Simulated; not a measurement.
# BiRh: the cost of one run

Program: an electronic-structure code. Level of theory: DFT PBE, scalar-relativistic, plane waves, PAW. These are calculated values, not measurements.

### 1 The structure to begin with

The structure is tetragonal, space group P4/mmm (No. 123). The conventional cell has a = 4.777 Å, b = 4.777 Å, c = 14.000 Å, α = 90.00°, β = 90.00°, γ = 90.00°. Bi (site symmetry 4/mmm) has 4 Rh at 3.38 Å as nearest neighbours. Rh (site symmetry 4/mmm) has 4 Bi at 3.38 Å as nearest neighbours.

As a file:

```
CELL_PARAMETERS angstrom
3.37810 -3.37810 0.00000
3.37810 3.37810 0.00000
0.00000 0.00000 14.00000
ATOMIC_POSITIONS crystal
Bi 0.00000 0.50000 0.50000
Rh 0.50000 0.00000 0.50000
```

A structure generator made this guess: ordered sheet modelled on a layer of Sb (1 of 2 Bi to Rh). Lengths come from tabulated atomic sizes and are only a guess.

It is a sheet, periodic along a and b, with vacuum along c; volumes and pressures of the box carry no meaning, and space groups named for it are those of the box.

### 2 The guess as it stands, on a coarse mesh

input.yaml reads:

```yaml
crystal:
  lattice:
    - [3.37809681, -3.37809681, 0.0]
    - [3.37809681, 3.37809681, 0.0]
    - [0.0, 0.0, 14.0]
  atoms:
    - { symbol: Bi, position: [0.0, 0.5, 0.5] }
    - { symbol: Rh, position: [0.5, 0.0, 0.5] }
  periodic: [true, true, false]
basis:
  ecutwfc: 420
kpoints:
  mp_grid: { grid: [4, 4, 1] }
hamiltonian:
  xc: pbe
scf:
  occupations: { method: gaussian, width: 0.1 }
  lower_state_search: "off"
output:
  forces: true
  stress: true
  eigenvalues: true
```

Command:

```
dft run input.yaml --threads 1 --pin off --max-ram 2048MiB --backend cpu --events-out ev --progress --plain --runs-dir out
```

Q: Estimate wall time and peak memory on 1 thread of Arm Neoverse V1, shared host.

About 4.8 s, with a peak of 0.55 GiB.
